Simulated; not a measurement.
**Al3As: one candidate of a structure search**

The task: take a trial cell of Al3As to zero force and stress.

Computed with an electronic-structure code (DFT PBE, scalar-relativistic, plane waves, PAW, unless a step's input says otherwise).

## 1. Starting point

Symmetry: P4/mmm, No. 123, tetragonal system. The conventional cell has a = 2.822 Å, b = 2.822 Å, c = 8.943 Å, α = 90.00°, β = 90.00°, γ = 90.00°. Al (site symmetry 4mm) has 1 As at 1.54 Å as nearest neighbours. Al (site symmetry 4/mmm) is surrounded by 6 Al at 2.82 to 2.93 Å. As (site symmetry 4/mmm) has 2 Al at 1.54 Å as nearest neighbours.

Structure file:

```cif
data_structure
_symmetry_space_group_name_H-M 'P 1'
_symmetry_Int_Tables_number 1
_cell_length_a 2.8220
_cell_length_b 2.8220
_cell_length_c 8.9432
_cell_angle_alpha 90.000
_cell_angle_beta 90.000
_cell_angle_gamma 90.000
_cell_volume 71.22
loop_
_atom_site_label
_atom_site_type_symbol
_atom_site_fract_x
_atom_site_fract_y
_atom_site_fract_z
_atom_site_occupancy
Al1 Al 0.00000 0.00000 0.82797 1
Al2 Al 0.00000 0.00000 0.17203 1
Al3 Al 0.00000 0.00000 0.50000 1
As1 As 0.00000 0.00000 0.00000 1
```

Recipe of the guess: random cell by space group and Wyckoff sites (P4/mmm, No. 123). Lengths come from tabulated atomic sizes and are only a guess.

## 2. A first look at the guess

Contents of input.yaml:

```yaml
crystal:
  lattice:
    - [2.82195925, 0.0, 0.0]
    - [0.0, 2.82195925, 0.0]
    - [0.0, 0.0, 8.94318884]
  atoms:
    - { symbol: Al, position: [0.0, 0.0, 0.82797191] }
    - { symbol: Al, position: [0.0, 0.0, 0.17202809] }
    - { symbol: Al, position: [0.0, 0.0, 0.5] }
    - { symbol: As, position: [0.0, 0.0, 0.0] }
basis:
  ecutwfc: 420
kpoints:
  mp_grid: { grid: [6, 6, 2] }
hamiltonian:
  xc: pbe
scf:
  occupations: { method: gaussian, width: 0.1 }
  lower_state_search: "off"
output:
  forces: true
  stress: true
  eigenvalues: true
```

The run is started by

```bash
> dft run input.yaml --threads 1 --pin off --max-ram 2560MiB --backend cpu --events-out ev --progress --plain --runs-dir out
```

Standard output (excerpt; [...] marks lines left out):

```text
Warning: RAYON_NUM_THREADS=1 ignored (pool sized by the plan → 1); use --threads N
[...]
Pseudopotentials: kind: paw
Pseudopotential: Al, paw, valence charge 3, recommended cutoff 420 eV (normal), Al.paw
Pseudopotential: As, paw, valence charge 15, recommended cutoff 420 eV (normal), As.paw
Functional definition: PBE
[...]
Crystal: 4 atoms, lattice volume = 71.219 Å³
Basis set: ecut = 420 eV, 1409 PW (Γ), exchange–correlation on 40×40×120 points (8 copies of the dense FFT grid, shifted against one another)
Bands: 16, of which v1, the nominal top of the filled ones, is band 12 counted from 1 (11 counted from 0)
Symmetry: 16 space group operations
Space group: P4/mmm (ITA 123), of the structure as read, at distance tolerance 4.1e-5 Å
k-points: 20 of 72
[...]
SCF iter   1: F=—  HF=-6444.110741 eV  |F-HF|=—  |Δ(HF+E_count)|=         —  Δρ=1.38e-2  dr2=3.55e-1  ethr=1.77e-3  ⟨swp⟩=7.8  Hψ=2077  notcnv=0
[...]
SCF iter   7: F=-6444.032676 eV  HF=-6444.032676 eV  |F-HF|=1.84e-9  |Δ(HF+E_count)|=   2.93e-8  Δρ=5.41e-6  dr2=1.20e-8  ethr=3.90e-10  ⟨swp⟩=4.6  Hψ=1243  notcnv=0
[...]
SCF converged after 7 iterations
Free energy (F): -6444.032676 eV
[...]
E sigma→0 (E₀):  -6444.028588 eV
Entropy (-TS):   -0.008175 eV (-2.044 meV/atom)
Fermi energy:    8.359791 eV
[...]
--- Forces (eV/Å), atoms counted from 1 ---
  atom   1  Al     0.00000000     0.00000000   -45.17603921
  atom   2  Al     0.00000000     0.00000000    45.17603921
  atom   3  Al    -0.00000000    -0.00000000     0.00000000
  atom   4  As    -0.00000000     0.00000000     0.00000000
[...]
--- Stress (GPa, compression-positive) ---
        7.533034       0.000000       0.000000
        0.000000       7.533034       0.000000
        0.000000       0.000000     304.572268
  P = ⅓ Tr σ = 106.5461 GPa (1065.461 kbar)
--- Band table (eV; the first three rows and the last of 20) ---
  k-point 0: bands = ["-30.1951", "-29.6622", "-29.6622", "-28.9155", "-28.8475", "-8.0230", "-1.2067", "0.2598", "4.5968", "4.6215", "8.5566", "8.5566", "11.2074", "13.1309", "13.4543", "15.8886"]
[...]
```

Wall time 1.4 s (1 thread of Arm Neoverse V2, shared host); peak memory 0.3 GiB.

Read-out: pressure 106.5 GPa, largest force 45.18 eV/Å, gap on this mesh none (metal). A guess like this is first relaxed loosely on the coarse mesh.

## 3. Coarse relaxation

Edit input.yaml of step 2 so:

```diff
@@ -23 +23,6 @@
   eigenvalues: true
+relax:
+  adjacent_minimum: "off"
+  f_tol: 0.04
+  max_steps: 70
+  cell: { stress_tol: 0.4 }
```

The run is started by

```bash
> dft run input.yaml --threads 1 --pin off --max-ram 2560MiB --backend cpu --events-out ev --progress --plain --runs-dir out
```

Standard output:

```text
Warning: RAYON_NUM_THREADS=1 ignored (pool sized by the plan → 1); use --threads N
Engine: dft, aarch64-unknown-linux-gnu
[... 4 set-up lines as earlier in the session ...]
  parameter kappa = 0.804
  parameter beta = 0.06672455060314922
  exchange = pbe_x(kappa = kappa, mu = beta*pi^2/3)
  correlation = pbe_c(beta = beta)
Crystal: 4 atoms, lattice volume = 71.219 Å³
Basis set: ecut = 420 eV, 1409 PW (Γ), exchange–correlation on 40×40×120 points (8 copies of the dense FFT grid, shifted against one another)
Bands: 16, of which v1, the nominal top of the filled ones, is band 12 counted from 1 (11 counted from 0)
[... 2 set-up lines as earlier in the session ...]
k-points: 20 of 72
Non-local potential: Al, projectors of the file, l = 0: 2, l = 1: 2, l = 2: 1
Non-local potential: As, projectors of the file, l = 0: 2, l = 1: 2, l = 2: 3, l = 3: 1
PAW form: soft (Blöchl's): semilocal exchange-correlation on the pseudo side does not see the compensation charge
PAW one-centre angular grid: Al, 110 points (default); XC on 64 Gauss nodes
PAW one-centre angular grid: As, 590 points (default); XC on 64 Gauss nodes
Initial density: superposition of atomic densities (neutral atoms: chi_scale 0, normalization atom), corrected by the library's trained network
Initial wavefunctions: pseudopotential atomic-orbital guess
Functional: x = pbe(κ = 0.804, μ = 0.2195149727645171), c = pbe(β = 0.06672455060314922)
SCF iter   1: F=—  HF=-6444.110741 eV  |F-HF|=—  |Δ(HF+E_count)|=         —  Δρ=1.38e-2  dr2=3.55e-1  ethr=1.77e-3  ⟨swp⟩=7.8  Hψ=2077  notcnv=0
preconditioner: auto → none  [insulator: Δε(μ)=0.126 eV  Ē_g=7.759 eV  σ=0.100 eV  W_gap=0.52  n_scr=10 (ndim 8)  ℏωp=16.5 eV  f_vac=0.000  D(μ)=2.08/eV (n_scr^D=10)  ε∞_Penn≈5.5]
SCF iter   2: F=—  HF=-6444.035577 eV  |F-HF|=—  |Δ(HF+E_count)|=   7.52e-2  Δρ=4.55e-3  dr2=1.24e-2  ethr=1.48e-3  ⟨swp⟩=2.1  Hψ=550  notcnv=0  defer=5
SCF iter   3: F=—  HF=-6444.032334 eV  |F-HF|=—  |Δ(HF+E_count)|=   3.24e-3  Δρ=1.28e-3  dr2=9.93e-4  ethr=5.16e-5  ⟨swp⟩=2.1  Hψ=496  notcnv=0  defer=5
SCF iter   4: F=—  HF=-6444.032332 eV  |F-HF|=—  |Δ(HF+E_count)|=   1.31e-6  Δρ=3.81e-4  dr2=1.48e-4  ethr=4.14e-6  ⟨swp⟩=2.2  Hψ=426  notcnv=0  defer=5
SCF iter   5: F=—  HF=-6444.032333 eV  |F-HF|=—  |Δ(HF+E_count)|=   8.10e-7  Δρ=1.00e-4  dr2=1.82e-5  ethr=6.17e-7  ⟨swp⟩=2.3  Hψ=421  notcnv=0  defer=5
SCF iter   6: F=—  HF=-6444.032676 eV  |F-HF|=—  |Δ(HF+E_count)|=   3.43e-4  Δρ=1.37e-5  dr2=9.37e-8  ethr=4.17e-10  ⟨swp⟩=6.8  Hψ=1846  notcnv=0
SCF iter   7: F=-6444.032676 eV  HF=-6444.032676 eV  |F-HF|=1.84e-9  |Δ(HF+E_count)|=   2.93e-8  Δρ=5.41e-6  dr2=1.20e-8  ethr=3.90e-10  ⟨swp⟩=4.6  Hψ=1243  notcnv=0
SCF 1 converged in 7 iterations: F = -6444.032676 eV  dr2 = 1.20e-8
relax step   1: F+E_penalty+E_count = -6444.03267588 eV  Δ(F+E_penalty+E_count) = +0.000e0 eV  max|allowed force component| = 4.518e1 eV/Å  Δτ_max = 0.0000 Å  P = +106.546 GPa  Ω = 71.219 Å³  (7 SCF iters, dr2 threshold 1.00e-7 eV, accepted)
Crystal: 4 atoms, lattice volume = 73.837 Å³
Basis set: ecut = 420 eV, 1435 PW (Γ), exchange–correlation on 40×40×120 points (8 copies of the dense FFT grid, shifted against one another)
Initial density: handed on by an earlier stage of this run
Initial wavefunctions: those handed on with the density
SCF iter   1: F=—  HF=-6459.440253 eV  |F-HF|=—  |Δ(HF+E_count)|=         —  Δρ=3.62e-2  dr2=5.27e0  ethr=3.10e-3  ⟨swp⟩=6.2  Hψ=1773  notcnv=0
preconditioner: auto → Kerker (q_TF=auto, 2.262 Å⁻¹)  [metal: Δε(μ)=0.098 eV  Ē_g=7.373 eV  σ=0.100 eV  W_gap=0.43  n_scr=10 (ndim 8)  ℏωp=16.2 eV  f_vac=0.000  D(μ)=3.82/eV (n_scr^D=36)]
SCF iter   2: F=—  HF=-6458.986895 eV  |F-HF|=—  |Δ(HF+E_count)|=   4.53e-1  Δρ=1.63e-2  dr2=5.58e-1  ethr=3.10e-3  ⟨swp⟩=2.6  Hψ=795  notcnv=0  defer=3
SCF iter   3: F=—  HF=-6458.923638 eV  |F-HF|=—  |Δ(HF+E_count)|=   6.33e-2  Δρ=4.91e-3  dr2=1.87e-2  ethr=2.32e-3  ⟨swp⟩=1.8  Hψ=408  notcnv=0  defer=3
SCF iter   4: F=—  HF=-6458.919178 eV  |F-HF|=—  |Δ(HF+E_count)|=   4.46e-3  Δρ=2.54e-3  dr2=6.58e-3  ethr=7.80e-5  ⟨swp⟩=2.1  Hψ=634  notcnv=0  defer=4
SCF iter   5: F=—  HF=-6458.918197 eV  |F-HF|=—  |Δ(HF+E_count)|=   9.81e-4  Δρ=7.06e-4  dr2=2.20e-3  ethr=2.74e-5  ⟨swp⟩=2.3  Hψ=522  notcnv=0  defer=4
SCF iter   6: F=—  HF=-6458.918011 eV  |F-HF|=—  |Δ(HF+E_count)|=   1.85e-4  Δρ=2.03e-4  dr2=3.12e-5  ethr=9.18e-6  ⟨swp⟩=1.1  Hψ=322  notcnv=0  defer=4
SCF iter   7: F=—  HF=-6458.918472 eV  |F-HF|=—  |Δ(HF+E_count)|=   4.60e-4  Δρ=6.26e-5  dr2=5.24e-6  ethr=1.30e-7  ⟨swp⟩=2.5  Hψ=455  notcnv=0  defer=4
SCF iter   8: F=-6458.918471 eV  HF=-6458.918471 eV  |F-HF|=2.75e-8  |Δ(HF+E_count)|=   2.28e-7  Δρ=1.21e-5  dr2=1.13e-7  ethr=1.67e-9  ⟨swp⟩=4.3  Hψ=1372  notcnv=0
SCF 2 converged in 8 iterations: F = -6458.918471 eV  dr2 = 1.13e-7
relax step   2: F+E_penalty+E_count = -6458.91847145 eV  Δ(F+E_penalty+E_count) = -1.489e1 eV  max|allowed force component| = 1.819e1 eV/Å  Δτ_max = 0.1950 Å  P = +47.962 GPa  Ω = 73.837 Å³  energy of the carried Pulay correction = -1.088e-3 eV  (8 SCF iters, dr2 threshold 4.00e-7 eV, accepted)
Crystal: 4 atoms, lattice volume = 78.831 Å³
Basis set: ecut = 420 eV, 1557 PW (Γ), exchange–correlation on 40×40×120 points (8 copies of the dense FFT grid, shifted against one another)
SCF iter   1: F=—  HF=-6464.010174 eV  |F-HF|=—  |Δ(HF+E_count)|=         —  Δρ=2.01e-2  dr2=2.60e0  ethr=3.10e-3  ⟨swp⟩=6.5  Hψ=1844  notcnv=0
preconditioner: auto → Kerker (q_TF=auto, 2.238 Å⁻¹)  [metal: Δε(μ)=0.070 eV  Ē_g=7.113 eV  σ=0.100 eV  W_gap=0.38  n_scr=10 (ndim 8)  ℏωp=15.6 eV  f_vac=0.000  D(μ)=4.35/eV (n_scr^D=40)]
SCF iter   2: F=—  HF=-6463.827870 eV  |F-HF|=—  |Δ(HF+E_count)|=   1.82e-1  Δρ=8.56e-3  dr2=2.66e-1  ethr=3.10e-3  ⟨swp⟩=1.4  Hψ=489  notcnv=0  defer=2
SCF iter   3: F=—  HF=-6463.790455 eV  |F-HF|=—  |Δ(HF+E_count)|=   3.74e-2  Δρ=3.38e-3  dr2=5.82e-2  ethr=1.11e-3  ⟨swp⟩=2.5  Hψ=614  notcnv=0  defer=4
SCF iter   4: F=—  HF=-6463.780524 eV  |F-HF|=—  |Δ(HF+E_count)|=   9.93e-3  Δρ=1.48e-3  dr2=9.80e-3  ethr=2.42e-4  ⟨swp⟩=1.9  Hψ=471  notcnv=0  defer=4
SCF iter   5: F=—  HF=-6463.778606 eV  |F-HF|=—  |Δ(HF+E_count)|=   1.92e-3  Δρ=6.61e-4  dr2=3.64e-4  ethr=4.08e-5  ⟨swp⟩=2.0  Hψ=547  notcnv=0  defer=4
SCF iter   6: F=—  HF=-6463.778333 eV  |F-HF|=—  |Δ(HF+E_count)|=   2.74e-4  Δρ=1.38e-4  dr2=3.58e-5  ethr=1.52e-6  ⟨swp⟩=2.1  Hψ=506  notcnv=0  defer=4
SCF iter   7: F=—  HF=-6463.778330 eV  |F-HF|=—  |Δ(HF+E_count)|=   2.34e-6  Δρ=3.73e-5  dr2=4.46e-6  ethr=1.49e-7  ⟨swp⟩=2.4  Hψ=522  notcnv=0  defer=4
SCF iter   8: F=-6463.778330 eV  HF=-6463.778330 eV  |F-HF|=2.63e-7  |Δ(HF+E_count)|=   1.15e-8  Δρ=8.12e-6  dr2=3.37e-7  ethr=1.67e-9  ⟨swp⟩=5.5  Hψ=1557  notcnv=0
SCF 3 converged in 8 iterations: F = -6463.778330 eV  dr2 = 3.37e-7
relax step   3: F+E_penalty+E_count = -6463.77832994 eV  Δ(F+E_penalty+E_count) = -4.860e0 eV  max|allowed force component| = 8.862e0 eV/Å  Δτ_max = 0.0990 Å  P = +21.594 GPa  Ω = 78.831 Å³  energy of the carried Pulay correction = -3.058e-3 eV  (8 SCF iters, dr2 threshold 4.00e-7 eV, accepted)
[... from here on, the SCF cycles and remarks between the steps are left out ...]
relax step   4: F+E_penalty+E_count = -6466.38729905 eV  Δ(F+E_penalty+E_count) = -2.609e0 eV  max|allowed force component| = 3.085e0 eV/Å  Δτ_max = 0.1377 Å  P = +6.004 GPa  Ω = 82.432 Å³  energy of the carried Pulay correction = -4.400e-3 eV  (9 SCF iters, dr2 threshold 4.00e-7 eV, accepted)
relax step   5: F+E_penalty+E_count = -6467.29453671 eV  Δ(F+E_penalty+E_count) = -9.072e-1 eV  max|allowed force component| = 1.072e0 eV/Å  Δτ_max = 0.1334 Å  P = -1.234 GPa  Ω = 84.678 Å³  energy of the carried Pulay correction = -5.206e-3 eV  (12 SCF iters, dr2 threshold 4.00e-7 eV, accepted)
relax step   6: F+E_penalty+E_count = -6467.56206440 eV  Δ(F+E_penalty+E_count) = -2.675e-1 eV  max|allowed force component| = 3.484e-1 eV/Å  Δτ_max = 0.0908 Å  P = -0.768 GPa  Ω = 81.540 Å³  energy of the carried Pulay correction = -4.074e-3 eV  (9 SCF iters, dr2 threshold 4.00e-7 eV, accepted)
relax step   7: F+E_penalty+E_count = -6467.58329657 eV  Δ(F+E_penalty+E_count) = -2.123e-2 eV  max|allowed force component| = 1.963e-2 eV/Å  Δτ_max = 0.0415 Å  P = +0.104 GPa  Ω = 80.161 Å³  energy of the carried Pulay correction = -3.561e-3 eV  (6 SCF iters, dr2 threshold 4.00e-7 eV, accepted)
relax step   8: F+E_penalty+E_count = -6467.58577525 eV  Δ(F+E_penalty+E_count) = -2.479e-3 eV  max|allowed force component| = 2.023e-2 eV/Å  Δτ_max = 0.0020 Å  P = +0.127 GPa  Ω = 80.287 Å³  energy of the carried Pulay correction = -3.608e-3 eV  (6 SCF iters, dr2 threshold 4.00e-7 eV, accepted)
relax step   9: F+E_penalty+E_count = -6467.60984585 eV  Δ(F+E_penalty+E_count) = -2.407e-2 eV  max|allowed force component| = 2.346e-2 eV/Å  Δτ_max = 0.0000 Å  P = +0.406 GPa  Ω = 80.287 Å³  stress off target by 5.61e-1 GPa  SCF on the basis re-selected at this cell (its energy is not comparable with the rows above)  (6 SCF iters)
relax step  10: F+E_penalty+E_count = -6467.61044464 eV  Δ(F+E_penalty+E_count) = -5.988e-4 eV  max|allowed force component| = 8.262e-3 eV/Å  Δτ_max = 0.0019 Å  P = +0.084 GPa  Ω = 80.700 Å³  energy of the carried Pulay correction = -1.105e-4 eV  (6 SCF iters, dr2 threshold 4.00e-7 eV, accepted)
iter 1 solved again at ethr=9.76e-9 eV; its pass at ethr=3.10e-3 eV (dr2=2.34e-6 eV) is discarded
SCF iter   1: F=—  HF=-6467.610482 eV  |F-HF|=—  |Δ(HF+E_count)|=         —  Δρ=9.33e-6  dr2=3.69e-8  ethr=9.76e-9  ⟨swp⟩=3.4  Hψ=2638  notcnv=0
preconditioner: auto → none  [metal: Δε(μ)=0.064 eV  Ē_g=6.942 eV  σ=0.100 eV  W_gap=0.34  n_scr=6 (ndim 8)  ℏωp=15.5 eV  f_vac=0.000  D(μ)=2.99/eV (n_scr^D=28)]
SCF iter   2: F=—  HF=-6467.610555 eV  |F-HF|=—  |Δ(HF+E_count)|=   7.30e-5  Δρ=5.19e-6  dr2=2.51e-8  ethr=1.54e-10  ⟨swp⟩=3.4  Hψ=691  notcnv=0
SCF iter   3: F=—  HF=-6467.610555 eV  |F-HF|=—  |Δ(HF+E_count)|=   1.69e-8  Δρ=3.48e-6  dr2=4.31e-9  ethr=1.05e-10  ⟨swp⟩=1.4  Hψ=329  notcnv=0
SCF iter   4: F=—  HF=-6467.610555 eV  |F-HF|=—  |Δ(HF+E_count)|=   2.26e-8  Δρ=1.72e-6  dr2=3.42e-9  ethr=1.80e-11  ⟨swp⟩=1.8  Hψ=359  notcnv=0
iter 5 did not close the SCF: its close was put off for the readings that it lacked (scf_convergence_deferred on its scf_iter line)
SCF iter   5: F=-6467.610555 eV  HF=-6467.610555 eV  |F-HF|=5.91e-11  |Δ(HF+E_count)|=   6.51e-9  Δρ=2.29e-7  dr2=6.01e-11  ethr=1.42e-11  ⟨swp⟩=1.8  Hψ=345  notcnv=0
SCF iter   6: F=-6467.610555 eV  HF=-6467.610555 eV  |F-HF|=4.55e-12  |Δ(HF+E_count)|=  9.37e-11  Δρ=1.01e-7  dr2=1.12e-11  ethr=1.00e-12  ⟨swp⟩=2.2  Hψ=943  notcnv=0
SCF 11 converged in 6 iterations: F = -6467.610555 eV  dr2 = 1.12e-11
relax step  11: F+E_penalty+E_count = -6467.61055545 eV  Δ(F+E_penalty+E_count) = -1.108e-4 eV  max|allowed force component| = 8.250e-3 eV/Å  Δτ_max = 0.0000 Å  P = +0.084 GPa  Ω = 80.700 Å³  stress off target by 1.17e-1 GPa  SCF on the basis re-selected at this cell (its energy is not comparable with the rows above)  (6 SCF iters)
basis re-selected at this cell: Δ(F+E_penalty+E_count) = -1.108e-4 eV, ΔP = +0.000 GPa vs the last step (what re-selecting the basis moved, of the pressure what is left beyond the Pulay correction that the steps carried, after the strain that the cell walked since its last selection, with what the two solves' SCF thresholds leave and, on support functions, any second-order correction that the steps lacked; it is no measure of the basis error at this ecutwfc). This SCF's stress stands 1.17e-1 GPa from its target on what of the cell is left free (relax.cell.stress_tol is 4.00e-1 GPa) and its largest allowed force component is 8.25e-3 eV/Å (relax.f_tol is 4.00e-2 eV/Å): within both
SCF converged after 6 iterations
Free energy (F): -6467.610555 eV
Harris-Foulkes:  -6467.610555 eV  (|F-HF|=4.55e-12)
Internal energy: -6467.595630 eV  (E = F + TS)
E sigma→0 (E₀):  -6467.603093 eV
Entropy (-TS):   -0.014926 eV (-3.731 meV/atom)
Fermi energy:    7.078319 eV
--- Per-component energies (eV) ---
  E_band       = -256.208640
  E_kinetic    = 165.296375
  E_local      = -3799.466325  (includes V_loc(G=0)·N_el)
  E_nonlocal   = -638.148336
  E_hartree    = 1978.324104
  E_xc         = -195.585362
  E_vxc        = -162.295034  (∫ρ·V_xc dr)
  E_paw        = -3236.753706  (= ΣΔE_a)
  E_vpaw       = 221.756474  (= ΣTr[D̂ρ^β])
  E_aug_tail   = 0.000001  (compensation charges beyond the density's cutoff)
  E_ewald      = -741.262381
  E_smearing   = -0.014926  (= −TS)
  E_closure    = 0.000000  (closes the sum)
  Σ components = -6467.610555   (vs F -6467.610555, Δ=0.00e0)
--- Forces (eV/Å), atoms counted from 1 ---
  atom   1  Al    -0.00000000     0.00000000    -0.00824993
  atom   2  Al     0.00000000     0.00000000     0.00824993
  atom   3  Al     0.00000000     0.00000000     0.00000000
  atom   4  As     0.00000000    -0.00000000     0.00000000
  max |Σ_I F_I| component: 4.73e-29 eV/Å
--- Stress (GPa, compression-positive) ---
        0.067336      -0.000000      -0.000000
       -0.000000       0.067336       0.000000
       -0.000000      -0.000000       0.117331
  P = ⅓ Tr σ = 0.0840 GPa (0.840 kbar)
--- Band table (eV; the first three rows and the last of 20) ---
  k-point 0: bands = ["-29.1355", "-29.0469", "-28.9969", "-28.9800", "-28.9800", "-6.7473", "-1.8853", "-1.4939", "1.3468", "2.1217", "7.3329", "8.1803", "11.5766", "11.5766", "14.9422", "15.2931"]
  k-point 1: bands = ["-29.1355", "-29.0470", "-28.9969", "-28.9800", "-28.9800", "-6.7468", "-2.1692", "-0.6031", "-0.0972", "4.1130", "4.8194", "11.0031", "11.5767", "11.5767", "12.0886", "15.1724"]
  k-point 2: bands = ["-29.1210", "-29.0526", "-28.9903", "-28.9865", "-28.9795", "-6.2584", "-1.3506", "-0.9658", "1.8794", "2.6007", "7.7109", "7.7160", "8.6292", "11.0702", "11.8462", "11.9905"]
  k-point 19: bands = ["-29.0975", "-29.0115", "-29.0029", "-29.0029", "-28.9516", "-0.5392", "3.5259", "3.5259", "5.9185", "6.7744", "6.7744", "7.4101", "8.0180", "8.0180", "8.3457", "8.9519"]
--- Relaxed structure (9 steps of the walk, 9 accepted, 2 SCFs on fresh bases) ---
  F+E_penalty+E_count = -6467.61055545 eV   max|allowed force component| = 8.250e-3 eV/Å   (the final SCF, on the basis selected at the relaxed cell)
  cell:  # Å, volume = 80.6999 Å³
    - [2.744379815955572, 1.1063020499034868e-33, 0.0]
    - [1.1063020499034868e-33, 2.744379815955572, 0.0]
    - [0.0, 0.0, 10.714814663838727]
  atoms:
    - { symbol: Al, position: [-3.429477229453222e-35, 3.569334751594473e-35, 0.7495483783604642] }
    - { symbol: Al, position: [1.0221783278701885e-34, 3.5735002771980845e-35, 0.250451621639536] }
    - { symbol: Al, position: [-1.941843070635502e-34, -6.237562176987722e-35, 0.5] }
    - { symbol: As, position: [1.2626124657106354e-34, -9.05272851804836e-36, 0.0] }
```

It took 17 s on 1 thread of Arm Neoverse V2, shared host; peak memory 0.33 GiB.

The steps of the relaxation:

```
step  E - E(step 1) (eV/cell)  largest force component (eV/Å)  pressure (GPa)  volume (Å³)
   1                   0.0000                         45.1760          106.55        71.22
   2                 -14.8858                         18.1875           47.96        73.84
   3                 -19.7457                          8.8615           21.59        78.83
   4                 -22.3546                          3.0849            6.00        82.43
   5                 -23.2619                          1.0721           -1.23        84.68
   6                 -23.5294                          0.3484           -0.77        81.54
   7                 -23.5506                          0.0196            0.10        80.16
   8                 -23.5531                          0.0202            0.13        80.29
   9                 -23.5772                          0.0235            0.41        80.29
  10                 -23.5778                          0.0083            0.08        80.70
  11                 -23.5779                          0.0083            0.08        80.70
```

Step 1 is the start. Steps 9, 11 each repeat the geometry before them on a plane-wave basis chosen anew, so the energy can jump there without any move.

|  | before | after | change |
| --- | --- | --- | --- |
| a (Å) | 2.822 | 2.744 | -2.7 % |
| b (Å) | 2.822 | 2.744 | -2.7 % |
| c (Å) | 8.943 | 10.715 | +19.8 % |
| volume (Å³/atom) | 17.80 | 20.17 | +13.3 % |
| shortest distance (Å) | 1.538 | 2.674 | +73.8 % |
| space group (0.01 Å) | P4/mmm | P4/mmm | same |

The run keeps the 16 symmetry operations of the start, so it could not have lowered the symmetry.

[end of part 1 of 2]
